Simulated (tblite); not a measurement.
# CH8BPSi (SMILES CBP[SiH3]): a chain of runs, part 2 of 2

tblite 0.8.0. Earlier steps stand in the parts before.

### 5 A short trajectory at GFN2-xTB (coupling 0.02 1/fs, Langevin dynamics, md temperature 200 K, start temperature 100 K) (run 4)

Contents of start.xyz:

```xyz
12

C     -2.162478    -0.061461     0.244862
B     -0.763539    -0.731180    -0.023588
P      0.736479    -0.389445     1.000981
Si     2.246264     0.299762    -0.478523
H     -2.467957     0.518428    -0.627051
H     -2.938885    -0.813398     0.385126
H     -2.183892     0.605336     1.105369
H     -0.659156    -1.549131    -0.860576
H      0.410900     0.819654     1.584936
H      1.748792     1.266591    -1.465147
H      2.725738    -0.893596    -1.172618
H      3.307734     0.928439     0.306228
```

Contents of job.py:

```python
import json
import numpy as np
from ase.io import read
from tblite.ase import TBLite
from ase.units import kcal, mol as mol_
from ase.units import Debye
from ase import units
from ase.md.velocitydistribution import MaxwellBoltzmannDistribution, Stationary, ZeroRotation
from ase.md.langevin import Langevin

molecule = read("start.xyz")
start = molecule.get_positions()

molecule.calc = TBLite(method="GFN2-xTB", charge=0, multiplicity=1, verbosity=0)
MaxwellBoltzmannDistribution(molecule, temperature_K=100, rng=np.random.default_rng(981))
Stationary(molecule)
ZeroRotation(molecule)
dyn = Langevin(molecule, timestep=0.5 * units.fs, temperature_K=200, friction=0.02 / units.fs, fixcm=False, rng=np.random.default_rng(981), trajectory="md.traj", logfile="-", loginterval=10)
dyn.run(400)
print(f"E: {molecule.get_potential_energy() / (kcal / mol_):.6f} kcal/mol")
print(f"Dipole: {np.linalg.norm(molecule.get_dipole_moment()) / Debye:.4f} D")
for a, q in zip(molecule, molecule.get_charges()):
    print(f"{a.symbol}{a.index + 1} {q:+.4f}")
print("Final positions (angstrom):")
for a in molecule:
    print(f"{a.symbol:<2} {a.x:12.6f} {a.y:12.6f} {a.z:12.6f}")
json.dump(dict(energy=molecule.get_potential_energy(), forces=molecule.get_forces().tolist(), dipole=molecule.get_dipole_moment().tolist(), charges=molecule.get_charges().tolist(),
               symbols=molecule.get_chemical_symbols(), start=start.tolist(), final=molecule.positions.tolist()), open("results.json", "w"))
```

Started as:

```sh
$ python job.py
```

The program printed:

```text
Time[ps]      Etot[eV]     Epot[eV]     Ekin[eV]    T[K]
0.0000        -317.9165    -318.0609       0.1443    93.1
0.0050        -317.8041    -317.9840       0.1799   116.0
0.0100        -317.7690    -317.8739       0.1049    67.6
0.0150        -317.6808    -317.9069       0.2260   145.7
0.0200        -317.6316    -317.8947       0.2630   169.6
0.0250        -317.6027    -317.8465       0.2438   157.2
0.0300        -317.4826    -317.8680       0.3854   248.5
0.0350        -317.4444    -317.8618       0.4174   269.1
0.0400        -317.3977    -317.7891       0.3913   252.3
0.0450        -317.3450    -317.7160       0.3709   239.1
0.0500        -317.3837    -317.7901       0.4064   262.0
0.0550        -317.4674    -317.7984       0.3310   213.4
0.0600        -317.4115    -317.7807       0.3692   238.0
0.0650        -317.3352    -317.8579       0.5227   337.0
0.0700        -317.4126    -317.7854       0.3728   240.3
0.0750        -317.3221    -317.6878       0.3657   235.8
0.0800        -317.3335    -317.7727       0.4391   283.1
0.0850        -317.3025    -317.7746       0.4721   304.4
0.0900        -317.3375    -317.7940       0.4565   294.3
0.0950        -317.3748    -317.7783       0.4036   260.2
0.1000        -317.3875    -317.7336       0.3461   223.1
0.1050        -317.4226    -317.7830       0.3604   232.3
0.1100        -317.4569    -317.8818       0.4249   273.9
0.1150        -317.4449    -317.7288       0.2839   183.0
0.1200        -317.4527    -317.7745       0.3218   207.5
0.1250        -317.4605    -317.8582       0.3976   256.4
0.1300        -317.5327    -317.7637       0.2310   148.9
0.1350        -317.5678    -317.7302       0.1624   104.7
0.1400        -317.4680    -317.7822       0.3142   202.6
0.1450        -317.4752    -317.7217       0.2465   158.9
0.1500        -317.4750    -317.7460       0.2710   174.7
0.1550        -317.4660    -317.8296       0.3636   234.4
0.1600        -317.4304    -317.6693       0.2390   154.1
0.1650        -317.4331    -317.7975       0.3644   234.9
0.1700        -317.4519    -317.8727       0.4209   271.3
0.1750        -317.4261    -317.7431       0.3169   204.3
0.1800        -317.4120    -317.6763       0.2643   170.4
0.1850        -317.4538    -317.8067       0.3529   227.5
0.1900        -317.4201    -317.8461       0.4261   274.7
0.1950        -317.4450    -317.6796       0.2346   151.3
0.2000        -317.3909    -317.7220       0.3312   213.5
E: -7326.844125 kcal/mol
Dipole: 1.3353 D
C1 -0.1878
B2 +0.2682
P3 -0.3451
Si4 +0.4530
H5 +0.0437
H6 +0.0496
H7 +0.0337
H8 -0.1272
H9 +0.0266
H10 -0.0696
H11 -0.0767
H12 -0.0685
Final positions (angstrom):
C     -2.685133    -0.561488     0.373677
B     -1.198069    -0.726309    -0.080038
P      0.369502    -0.454002     0.976744
Si     1.791765     0.472094    -0.473784
H     -3.325631     0.118319    -0.209621
H     -3.188663    -1.528870     0.291753
H     -2.674890    -0.213651     1.402072
H     -1.118221    -1.075371    -1.259112
H      0.103461     0.658367     1.796532
H      1.048149     0.851077    -1.624231
H      2.746777    -0.655604    -0.800892
H      2.358781     1.654934     0.143766
```

Wall time 2.5 s (1 thread of Arm Neoverse V1, shared host).

Steps, from the record of the run:

| step | potential energy change (eV) | largest force (eV/Å) | temperature (K) |
| --- | --- | --- | --- |
| 0 | 0.0000 | 0.0038 | 93 |
| 20 | 0.1870 | 1.2152 | 68 |
| 40 | 0.1662 | 1.7780 | 170 |
| 60 | 0.1928 | 1.4584 | 248 |
| 80 | 0.2718 | 1.5095 | 252 |
| 100 | 0.2708 | 1.3979 | 262 |
| 120 | 0.2802 | 1.2966 | 238 |
| 140 | 0.2755 | 1.7628 | 240 |
| 160 | 0.2882 | 2.2004 | 283 |
| 180 | 0.2669 | 1.7233 | 294 |
| 200 | 0.3272 | 1.8179 | 223 |
| 220 | 0.1791 | 1.4102 | 274 |
| 240 | 0.2864 | 1.6522 | 208 |
| 260 | 0.2972 | 1.7180 | 149 |
| 280 | 0.2786 | 2.3925 | 203 |
| 300 | 0.3149 | 2.6321 | 175 |
| 320 | 0.3915 | 2.7732 | 154 |
| 340 | 0.1881 | 1.1675 | 271 |
| 360 | 0.3846 | 2.9432 | 170 |
| 380 | 0.2148 | 1.0487 | 275 |
| 400 | 0.3389 | 1.3599 | 214 |

### 6 Summary of results

This closing draws on all 2 parts.

| quantity | value |
| --- | --- |
| run 1, GFN2-xTB: total energy at the end | -11.68852 Eh |
| run 1, GFN2-xTB: dipole moment | 1.62 D |
| run 1, GFN2-xTB: HOMO energy | -10.01 eV |
| run 1, GFN2-xTB: LUMO energy | -6.77 eV |
| run 1, GFN2-xTB: HOMO–LUMO gap | 3.24 eV |
| run 2, GFN2-xTB: largest force on an atom | 0.004 eV/Å |
| run 2, GFN2-xTB: lowest harmonic wavenumber | 57 cm⁻¹ |
| run 2, GFN2-xTB: highest harmonic wavenumber | 3019 cm⁻¹ |
| run 2, GFN2-xTB: zero-point energy | 215.3 kJ/mol |
| run 3, GFN2-xTB: mean static polarisability | 76.0 bohr³ |
| run 4, GFN2-xTB: potential energy of the last frame | -11.67607 Eh |

The optimisation (run 1, GFN2-xTB) took 126 steps and changed the energy by -1.034 eV. Mulliken charges (run 1, GFN2-xTB) run from -0.33 on P3 to +0.46 on Si4. All 30 modes (run 2, GFN2-xTB) are real, so the shape is a minimum at this level. Mulliken charges (run 2, GFN2-xTB) run from -0.33 on P3 to +0.46 on Si4. Mulliken charges (run 4, GFN2-xTB) run from -0.35 on P3 to +0.45 on Si4. 
